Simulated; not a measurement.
# GdCu: a line through an energy map

How does the energy of GdCu (Pm-3m, No. 221; 2 atoms in the cell) vary with volume per atom, at length along [111] over the lengths across it = 0.886?

Program: an electronic-structure code. Level of theory: DFT PBE, scalar-relativistic, plane waves, PAW. These are calculated values, not measurements.

26 further runs of the same task are left out: 26 set aside as unsound or not needed.

**1. Starting point**

Symmetry: Pm-3m, No. 221, cubic system. Conventional cell: a = 3.514 Å, b = 3.514 Å, c = 3.514 Å, α = 90.00°, β = 90.00°, γ = 90.00°. Gd (site symmetry m-3m) has 8 Cu at 3.04 Å as nearest neighbours. Around Cu (site symmetry m-3m) lie 8 Gd at 3.04 Å.

Structure file:

```xyz
2
Lattice="3.5136 0.0000 0.0000 0.0000 3.5136 0.0000 0.0000 0.0000 3.5136" Properties=species:S:1:pos:R:3 pbc="T T T"
Gd    0.0000    0.0000    0.0000
Cu    1.7568    1.7568    1.7568
```

It is the result of an earlier relaxation at this level (volume 21.69 Å³/atom; gap on the mesh: none (metal), site moments up to 7.0 μB).

**2. Plan of the line**

The energy is mapped over volume and the cell's shape.

- volume per atom: 7 values from 18.22 to 25.16 Å³
- length along [111] over the lengths across it, relative to the cubic cell: 9 values from 0.786 to 2.062

Nothing else is relaxed (symmetry fixes all fractional coordinates). Energies count from the relaxed crystal. Points are written as (first, second).

**3. The run at (18.22 Å³, 0.886)**

The input, input.yaml:

```yaml
crystal:
  lattice:
    - [3.320551262, -0.1306868845, -0.1306868845]
    - [-0.1306868845, 3.320551262, -0.1306868845]
    - [-0.1306868845, -0.1306868845, 3.320551262]
  atoms:
    - { symbol: Gd, position: [0.0, 0.0, 0.0], spin: 7.67 }
    - { symbol: Cu, position: [0.5, 0.5, 0.5] }
basis:
  ecutwfc: 420
kpoints:
  mp_grid: { grid: [14, 14, 14] }
hamiltonian:
  xc: pbe
scf:
  occupations: { method: gaussian, width: 0.15 }
output:
  forces: true
  stress: true
  eigenvalues: true
  populations: true
magnetization:
  spin_polarized: true
```

Started as:

```sh
$ dft run input.yaml --threads 4 --pin off --max-ram 10240MiB --backend cpu --events-out ev --progress --plain --runs-dir out
```

Output, cut to the lines that bear on the results:

```text
Warning: RAYON_NUM_THREADS=4 ignored (pool sized by the plan → 4); use --threads N
Gd: projections on atomic orbitals take those of the free atom [Kr 4d10] 4f7 5s2 5p6 5d1 6s2, of charge +0.00 (hamiltonian.pseudopotentials.projection_atoms); the dataset's partial waves leave at most 2.5e-4 of an orbital's norm unspanned inside its sphere
[...]
Pseudopotentials: kind: paw
Pseudopotential: Gd, paw, valence charge 18, recommended cutoff 420 eV (normal), Gd.paw
Pseudopotential: Cu, paw, valence charge 19, recommended cutoff 420 eV (normal), Cu.paw
Functional definition: PBE
[...]
Crystal: 2 atoms, lattice volume = 36.438 Å³
Basis set: ecut = 420 eV, 713 PW (Γ), exchange–correlation on 48×48×48 points (8 copies of the dense FFT grid, shifted against one another)
Bands: 27, of which v1, the nominal top of the filled ones, is band 19 counted from 1 (18 counted from 0)
Symmetry: 12 space group operations
Space group: R-3m (ITA 166), of the structure as read, at distance tolerance 3.3e-5 Å
Magnetic group: BNS 166.97 (UNI 1327), of the structure as read, at distance tolerance 3.3e-5 Å
k-points: 288 of 2744
[...]
Starting moments: Σ|m| = 7.67 μB on 1 of 2 sites
[...]
SCF iter   1: F=—  HF=-15959.599056 eV  |F-HF|=—  |Δ(HF+E_count)|=         —  Δρ=1.60e-1 (↑1.53e-1 ↓1.60e-1)  dr2=2.58e1  dr2_m=6.80e-2  M=7.201 μB ∫|m|=7.206 μB  β_m=0.30  ethr=3.10e-3  ⟨swp⟩=4.6  Hψ=55105  notcnv=0
[...]
spin=Collinear: Kerker preconditioning applied to the charge; magnetization (m = ρ↑ − ρ↓) channel mixes plain (no charge-response kernel on spin).
[...]
SCF iter  13: F=-15957.404899 eV  HF=-15957.404899 eV  |F-HF|=1.38e-8  |Δ(HF+E_count)|=   1.35e-9  Δρ=3.90e-6 (↑3.77e-6 ↓3.90e-6)  dr2=1.30e-8  dr2_m=8.17e-11  M=7.220 μB ∫|m|=7.222 μB  ethr=1.76e-10  ⟨swp⟩=6.5  Hψ=69490  notcnv=0
[...]
SCF converged after 13 iterations
Magnetization: 7.2196 μB (22.1098 up, 14.8902 down)
Absolute magnetization: 7.2229 μB (∫|ρ↑−ρ↓|, with the PAW one-centre terms)
Spin contamination: 0.0166 ħ² per cell (⟨S²⟩ above its minimum at these occupations)
Per-site moments (μB) at R_I (Å): [(6.932107499674904, 1.0928467372447315), (0.02668370858771487, 1.0928467372447315)]
Free energy (F): -15957.404899 eV
[...]
E sigma→0 (E₀):  -15957.395633 eV
Entropy (-TS):   -0.018531 eV (-9.266 meV/atom)
Fermi energy:    17.064327 eV
[...]
--- Forces (eV/Å), atoms counted from 1 ---
  atom   1  Gd     0.00000000     0.00000000     0.00000000
  atom   2  Cu    -0.00000000    -0.00000000    -0.00000000
[...]
--- Stress (GPa, compression-positive) ---
       16.687463       5.245443       5.245443
        5.245443      16.687463       5.245443
        5.245443       5.245443      16.687463
  P = ⅓ Tr σ = 16.6875 GPa (166.875 kbar)
--- Band table (eV; the first three rows and the last of 576) ---
  k-point 0 ↑: bands = ["-96.1828", "-53.6495", "-53.4901", "-53.4901", "-27.7342", "-4.9824", "-4.8178", "-4.8178", "10.0308", "12.6899", "12.6899", "12.8155", "12.8155", "12.8167", "12.8732", "12.8732", "12.8827", "12.9136", "13.4295", "13.8464", "13.8464", "17.2611", "17.2611", [...]
--- Löwdin populations: 2 sites ---
  site symbol       q [e]    m [muB]
     0     Gd     18.3753     7.2185
     1     Cu     18.4936     0.0051
  spilling = 0.003543 (of n_electrons = 37.000000)
```

It took 28 s on 4 threads of Intel Xeon at 2.70GHz, shared host; peak memory 0.77 GiB.

On the map this point reads 214 meV/atom.

**4. Grid point (19.38 Å³, 0.886)**

Changes to input.yaml since step 3:

```diff
@@ -2,5 +2,5 @@
   lattice:
-    - [3.320551262, -0.1306868845, -0.1306868845]
-    - [-0.1306868845, 3.320551262, -0.1306868845]
-    - [-0.1306868845, -0.1306868845, 3.320551262]
+    - [3.389404376, -0.1333967354, -0.1333967354]
+    - [-0.1333967354, 3.389404376, -0.1333967354]
+    - [-0.1333967354, -0.1333967354, 3.389404376]
   atoms:
```

Started as:

```sh
$ dft run input.yaml --threads 4 --pin off --max-ram 10240MiB --backend cpu --events-out ev --progress --plain --runs-dir out
```

Output, cut to the lines that bear on the results:

```text
[...]
the search or the solves at the SCF's close seem to have found levels that the self-consistency loop had missed (the run counts 1). By its estimate they hold under 1e-12 electrons; where the run keeps them, the occupations were computed again with them
SCF converged after 13 iterations
Magnetization: 7.2051 μB (22.1025 up, 14.8975 down)
Absolute magnetization: 7.2100 μB (∫|ρ↑−ρ↓|, with the PAW one-centre terms)
Spin contamination: 0.0170 ħ² per cell (⟨S²⟩ above its minimum at these occupations)
Per-site moments (μB) at R_I (Å): [(6.940988585670396, 1.1155074026404777), (0.021486852038463348, 1.1155074026404777)]
Free energy (F): -15957.593783 eV
[...]
E sigma→0 (E₀):  -15957.584035 eV
Entropy (-TS):   -0.019496 eV (-9.748 meV/atom)
Fermi energy:    15.914513 eV
[...]
--- Forces (eV/Å), atoms counted from 1 ---
  atom   1  Gd     0.00000000    -0.00000000     0.00000000
  atom   2  Cu     0.00000000     0.00000000     0.00000000
[...]
--- Stress (GPa, compression-positive) ---
        9.797046       4.454824       4.454824
        4.454824       9.797046       4.454824
        4.454824       4.454824       9.797046
  P = ⅓ Tr σ = 9.7970 GPa (97.970 kbar)
--- Band table (eV; the first three rows and the last of 576) ---
  k-point 0 ↑: bands = ["-97.1751", "-54.6355", "-54.4862", "-54.4862", "-28.9872", "-6.2509", "-6.1197", "-6.1197", "9.0731", "11.5564", "11.5591", "11.5591", "11.6053", "11.6053", "11.6108", "11.6401", "11.8175", "11.8175", "12.4684", "12.8545", "12.8545", "16.1276", "16.1276", [...]
--- Löwdin populations: 2 sites ---
  site symbol       q [e]    m [muB]
     0     Gd     18.3184     7.2079
     1     Cu     18.5409    -0.0004
  spilling = 0.003803 (of n_electrons = 37.000000)
```

Run time: 26 s. Hardware: 4 threads of Intel Xeon at 2.70GHz, shared host; peak memory 0.79 GiB.

On the map this point reads 119 meV/atom.

**5. Grid point (20.53 Å³, 0.886)**

Changes to input.yaml since step 4:

```diff
@@ -2,5 +2,5 @@
   lattice:
-    - [3.389404376, -0.1333967354, -0.1333967354]
-    - [-0.1333967354, 3.389404376, -0.1333967354]
-    - [-0.1333967354, -0.1333967354, 3.389404376]
+    - [3.4555121879, -0.1359985395, -0.1359985395]
+    - [-0.1359985395, 3.4555121879, -0.1359985395]
+    - [-0.1359985395, -0.1359985395, 3.4555121879]
   atoms:
@@ -21,2 +21,6 @@
   populations: true
+  write_density: true
+  write_potential: true
+  elf: true
+  volumetric_format: npy
 magnetization:
```

Started as:

```sh
$ dft run input.yaml --threads 4 --pin off --max-ram 10240MiB --backend cpu --events-out ev --progress --plain --runs-dir out
```

Output, cut to the lines that bear on the results:

```text
[...]
the search or the solves at the SCF's close seem to have found levels that the self-consistency loop had missed (the run counts 1). By its estimate they hold under 1e-12 electrons; where the run keeps them, the occupations were computed again with them
SCF converged after 13 iterations
Magnetization: 7.1880 μB (22.0940 up, 14.9060 down)
Absolute magnetization: 7.1950 μB (∫|ρ↑−ρ↓|, with the PAW one-centre terms)
Spin contamination: 0.0177 ħ² per cell (⟨S²⟩ above its minimum at these occupations)
Per-site moments (μB) at R_I (Å): [(6.9450736147019105, 1.1372645450260808), (0.01676085734298505, 1.1372645450260808)]
Free energy (F): -15957.695939 eV
[...]
E sigma→0 (E₀):  -15957.685616 eV
Entropy (-TS):   -0.020645 eV (-10.323 meV/atom)
Fermi energy:    14.891175 eV
[...]
--- Forces (eV/Å), atoms counted from 1 ---
  atom   1  Gd     0.00000000    -0.00000000    -0.00000000
  atom   2  Cu    -0.00000000     0.00000000    -0.00000000
[...]
--- Stress (GPa, compression-positive) ---
        4.604327       3.795865       3.795865
        3.795865       4.604327       3.795865
        3.795865       3.795865       4.604327
  P = ⅓ Tr σ = 4.6043 GPa (46.043 kbar)
--- Band table (eV; the first three rows and the last of 576) ---
  k-point 0 ↑: bands = ["-98.0565", "-55.5119", "-55.3716", "-55.3716", "-30.1149", "-7.3891", "-7.2856", "-7.2856", "8.2377", "10.4322", "10.4382", "10.4382", "10.4753", "10.4753", "10.4772", "10.5055", "11.0367", "11.0367", "11.6125", "11.9714", "11.9714", "15.1180", "15.1180", [...]
--- Löwdin populations: 2 sites ---
  site symbol       q [e]    m [muB]
     0     Gd     18.2653     7.1944
     1     Cu     18.5843    -0.0055
  spilling = 0.004067 (of n_electrons = 37.000000)
```

Run time: 26 s. Hardware: 4 threads of Intel Xeon at 2.70GHz, shared host; peak memory 0.81 GiB.

By site:

```tsv
atom	moment in the atom's sphere (μB)	Löwdin electrons
Gd1	6.95	18.27
Cu2	0.02	18.58
```

The Löwdin counts miss 0.15 of the 37 electrons, which the atomic orbitals do not span, so they are no charges.

The maps below are laid out on this run's own conventional cell (a, b, c = 5.079, 5.079, 5.514 Å).

Density in a lattice plane of the grid's cell (edges 5.08 and 5.51 Å, at 0.000 of the third edge), which holds Gd and Cu.

Values in e/Å³, 12 rows by 12 columns:
```
 7.78  4.46  0.95  0.19  0.12  0.13  0.14  0.13  0.12  0.19  0.95  4.46
 1.26  0.78  0.26  0.12  0.12  0.14  0.16  0.14  0.12  0.12  0.26  0.78
 0.25  0.21  0.15  0.12  0.12  0.15  0.16  0.15  0.12  0.12  0.15  0.21
 0.67  0.42  0.21  0.14  0.12  0.14  0.15  0.14  0.12  0.14  0.21  0.42
12.96  3.86  0.48  0.17  0.12  0.11  0.12  0.11  0.12  0.17  0.48  3.86
69.94 15.43  0.91  0.20  0.12  0.10  0.09  0.10  0.12  0.20  0.91 15.43
12.96  3.86  0.48  0.17  0.12  0.11  0.12  0.11  0.12  0.17  0.48  3.86
 0.67  0.42  0.21  0.14  0.12  0.14  0.15  0.14  0.12  0.14  0.21  0.42
 0.25  0.21  0.15  0.12  0.12  0.15  0.16  0.15  0.12  0.12  0.15  0.21
 1.26  0.78  0.26  0.12  0.12  0.14  0.16  0.14  0.12  0.12  0.26  0.78
 7.78  4.46  0.95  0.19  0.12  0.13  0.14  0.13  0.12  0.19  0.95  4.46
13.77  8.57  1.73  0.25  0.13  0.13  0.15  0.13  0.13  0.25  1.73  8.57
```
Columns run along the first of these edges and rows up along the second, over one cell in 12 and 12 even steps from the bottom left corner. Atoms in the plane (fractional): Gd at (0.00, 0.00), Cu at (1.00, 0.50).

ELF in the same plane.

Values, 12 rows by 12 columns:
```
0.77 0.82 0.55 0.13 0.27 0.39 0.39 0.39 0.27 0.13 0.55 0.82
0.61 0.47 0.18 0.14 0.29 0.31 0.29 0.31 0.29 0.14 0.18 0.47
0.16 0.17 0.21 0.29 0.27 0.20 0.18 0.20 0.27 0.29 0.21 0.17
0.21 0.21 0.30 0.37 0.25 0.15 0.13 0.15 0.25 0.37 0.30 0.21
0.44 0.26 0.20 0.33 0.27 0.13 0.09 0.13 0.27 0.33 0.20 0.26
0.93 0.49 0.20 0.31 0.29 0.12 0.07 0.12 0.29 0.31 0.20 0.49
0.44 0.26 0.20 0.33 0.27 0.13 0.09 0.13 0.27 0.33 0.20 0.26
0.21 0.21 0.30 0.37 0.25 0.15 0.13 0.15 0.25 0.37 0.30 0.21
0.16 0.17 0.21 0.29 0.27 0.20 0.18 0.20 0.27 0.29 0.21 0.17
0.61 0.47 0.18 0.14 0.29 0.31 0.29 0.31 0.29 0.14 0.18 0.47
0.77 0.82 0.55 0.13 0.27 0.39 0.39 0.39 0.27 0.13 0.55 0.82
0.07 0.75 0.71 0.18 0.25 0.42 0.43 0.42 0.25 0.18 0.71 0.75
```
Columns run along the first of these edges and rows up along the second, over one cell in 12 and 12 even steps from the bottom left corner. Atoms in the plane (fractional): Gd at (0.00, 0.00), Cu at (1.00, 0.50).

Both are smooth fields of the valence electrons: close to the nuclei they are not physical.

Spin density (up less down) in a lattice plane of the grid's cell (edges 5.08 and 5.51 Å, at 0.000 of the third edge), which holds Gd and Cu.

Ten even steps from '0' (0.00 e/Å³) to '9' (15.31 e/Å³):
```
6520000000000000000025
2100000000000000000001
0000000000000000000000
0000000000000000000000
0000000000000000000000
0000000000000000000000
0000000000000000000000
0000000000000000000000
0000000000000000000000
0000000000000000000000
0000000000000000000000
0000000000000000000000
0000000000000000000000
0000000000000000000000
0000000000000000000000
0000000000000000000000
0000000000000000000000
2100000000000000000001
6520000000000000000025
9730000000000000000037
```
Columns run along the first of these edges and rows up along the second, over one cell in 22 and 20 even steps from the bottom left corner. Atoms in the plane (fractional): Gd at (0.00, 0.00), Cu at (1.00, 0.50).

That is 68 meV/atom from the zero.

**6. Grid point (21.69 Å³, 0.886)**

The input, input.yaml:

```yaml
crystal:
  lattice:
    - [3.5192393674, -0.1385066492, -0.1385066492]
    - [-0.1385066492, 3.5192393674, -0.1385066492]
    - [-0.1385066492, -0.1385066492, 3.5192393674]
  atoms:
    - { symbol: Gd, position: [0.0, 0.0, 0.0], spin: 7.67 }
    - { symbol: Cu, position: [0.5, 0.5, 0.5] }
basis:
  ecutwfc: 420
kpoints:
  mp_grid: { grid: [14, 14, 14] }
hamiltonian:
  xc: pbe
scf:
  occupations: { method: gaussian, width: 0.15 }
output:
  forces: true
  stress: true
  eigenvalues: true
  populations: true
magnetization:
  spin_polarized: true
```

Started as:

```sh
$ dft run input.yaml --threads 4 --pin off --max-ram 10240MiB --backend cpu --events-out ev --progress --plain --runs-dir out
```

Output, cut to the lines that bear on the results:

```text
[...]
SCF converged after 13 iterations
Magnetization: 7.1710 μB (22.0855 up, 14.9145 down)
Absolute magnetization: 7.1803 μB (∫|ρ↑−ρ↓|, with the PAW one-centre terms)
Spin contamination: 0.0186 ħ² per cell (⟨S²⟩ above its minimum at these occupations)
Per-site moments (μB) at R_I (Å): [(6.946013606699478, 1.1582381829835402), (0.012659431455679717, 1.1582381829835402)]
Free energy (F): -15957.732661 eV
[...]
E sigma→0 (E₀):  -15957.721886 eV
Entropy (-TS):   -0.021550 eV (-10.775 meV/atom)
Fermi energy:    13.971999 eV
[...]
--- Forces (eV/Å), atoms counted from 1 ---
  atom   1  Gd     0.00000000     0.00000000     0.00000000
  atom   2  Cu    -0.00000000     0.00000000    -0.00000000
[...]
--- Stress (GPa, compression-positive) ---
        0.662162       3.238718       3.238718
        3.238718       0.662162       3.238718
        3.238718       3.238718       0.662162
  P = ⅓ Tr σ = 0.6622 GPa (6.622 kbar)
--- Band table (eV; the first three rows and the last of 576) ---
  k-point 0 ↑: bands = ["-98.8463", "-56.2977", "-56.1652", "-56.1652", "-31.1351", "-8.4170", "-8.3366", "-8.3366", "7.5009", "9.4244", "9.4326", "9.4326", "9.4612", "9.4628", "9.4628", "9.4891", "10.3318", "10.3318", "10.8436", "11.1782", "11.1782", "14.2109", "14.2109", "18.4258", [...]
--- Löwdin populations: 2 sites ---
  site symbol       q [e]    m [muB]
     0     Gd     18.2156     7.1806
     1     Cu     18.6242    -0.0102
  spilling = 0.004330 (of n_electrons = 37.000000)
```

Wall time 29 s (4 threads of Intel Xeon at 2.70GHz, shared host); peak memory 0.82 GiB.

That is 50 meV/atom from the zero.

**7. The run at (22.85 Å³, 0.886)**

Changes to input.yaml since step 6:

```diff
@@ -2,5 +2,5 @@
   lattice:
-    - [3.5192393674, -0.1385066492, -0.1385066492]
-    - [-0.1385066492, 3.5192393674, -0.1385066492]
-    - [-0.1385066492, -0.1385066492, 3.5192393674]
+    - [3.5807340663, -0.1409268951, -0.1409268951]
+    - [-0.1409268951, 3.5807340663, -0.1409268951]
+    - [-0.1409268951, -0.1409268951, 3.5807340663]
   atoms:
```

Started as:

```sh
$ dft run input.yaml --threads 4 --pin off --max-ram 10240MiB --backend cpu --events-out ev --progress --plain --runs-dir out
```

Output, cut to the lines that bear on the results:

```text
[...]
the search or the solves at the SCF's close seem to have found levels that the self-consistency loop had missed (the run counts 1). By its estimate they hold under 1e-12 electrons; where the run keeps them, the occupations were computed again with them
SCF converged after 15 iterations
Magnetization: 7.1566 μB (22.0783 up, 14.9217 down)
Absolute magnetization: 7.1681 μB (∫|ρ↑−ρ↓|, with the PAW one-centre terms)
Spin contamination: 0.0196 ħ² per cell (⟨S²⟩ above its minimum at these occupations)
Per-site moments (μB) at R_I (Å): [(6.945204509314228, 1.1784770757977345), (0.009259731447890706, 1.1784770757977345)]
Free energy (F): -15957.719581 eV
[...]
E sigma→0 (E₀):  -15957.708462 eV
Entropy (-TS):   -0.022238 eV (-11.119 meV/atom)
Fermi energy:    13.142557 eV
[...]
--- Forces (eV/Å), atoms counted from 1 ---
  atom   1  Gd     0.00000000    -0.00000000     0.00000000
  atom   2  Cu    -0.00000000    -0.00000000     0.00000000
[...]
--- Stress (GPa, compression-positive) ---
       -2.335359       2.764094       2.764094
        2.764094      -2.335359       2.764094
        2.764094       2.764094      -2.335359
  P = ⅓ Tr σ = -2.3354 GPa (-23.354 kbar)
--- Band table (eV; the first three rows and the last of 576) ---
  k-point 0 ↑: bands = ["-99.5580", "-57.0062", "-56.8807", "-56.8807", "-32.0595", "-9.3480", "-9.2866", "-9.2866", "6.8465", "8.5191", "8.5286", "8.5286", "8.5488", "8.5540", "8.5540", "8.5767", "9.6922", "9.6922", "10.1491", "10.4620", "10.4620", "13.3911", "13.3911", "17.3547", [...]
--- Löwdin populations: 2 sites ---
  site symbol       q [e]    m [muB]
     0     Gd     18.1694     7.1689
     1     Cu     18.6611    -0.0143
  spilling = 0.004580 (of n_electrons = 37.000000)
```

Run time: 38 s. Hardware: 4 threads of Intel Xeon at 2.70GHz, shared host; peak memory 0.84 GiB.

On the map this point reads 56 meV/atom.

(Part 1 of 2 ends here.)
